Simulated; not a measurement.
C2H3ClSe, SMILES C=C(Cl)[SeH], a rigid scan of one bond angle

Run with the program's Python interface.

Script `run_bend.py`:
```python
"""Bending curve of C2H3ClSe."""

import dft as az
from ase import Atoms

config = {
    "basis": "def2-SVP",
    "xc": "cam_b3lyp",
    "force_tol": 0.02,
}

atoms = Atoms(["C", "C", "Cl", "Se", "H", "H", "H"], positions=[
    [0.1693, 0.1412, 1.048],
    [-0.254, 0.3172, -0.2378],
    [-1.8824, 0.9277, -0.6489],
    [1.0326, -0.1385, -1.658],
    [1.1102, -0.196, 1.268],
    [-0.5597, 0.4657, 1.8383],
    [0.4453, -1.5853, -1.6552],
])

# relax first, so that the scan starts from a minimum
first = (
    az.Crystal.molecule_from_ase(atoms).calculation()
    .basis(gaussian=config["basis"])
    .functional(config["xc"])
    .relax(force_tolerance=config["force_tol"], max_steps=80)
)
atoms.positions = first.run(threads=1, pin="off").report["positions_ang"]

rows = []
for angle in [85, 95, 105, 115, 125, 140, 160]:
    bent = atoms.copy()
    bent.set_angle(1, 3, 6, angle, indices=[6])
    job = az.Crystal.molecule_from_ase(bent).calculation()
    job = job.basis(gaussian=config["basis"]).functional(config["xc"])
    rows.append((angle, job.run(threads=1, pin="off").report["free_energy_ev"]))
floor = min(e for _, e in rows)
for angle, e in rows:
    print(f"angle C1-Se3-H6 = {angle:3d} deg   {1000 * (e - floor):9.1f} meV")
```

```console
$ python run_bend.py
angle C1-Se3-H6 =  85 deg        76.2 meV
angle C1-Se3-H6 =  95 deg         0.0 meV
angle C1-Se3-H6 = 105 deg        84.5 meV
angle C1-Se3-H6 = 115 deg       311.2 meV
angle C1-Se3-H6 = 125 deg       665.7 meV
angle C1-Se3-H6 = 140 deg      1405.9 meV
angle C1-Se3-H6 = 160 deg      2654.9 meV
```

The scan is rigid, and the energies are electronic, in a modest basis. The zero is the lowest point of the grid, which needn't be the minimum. It ran for 2.5 min on 1 thread of Arm Neoverse N1, with other jobs on the host, peak memory 0.31 GiB.
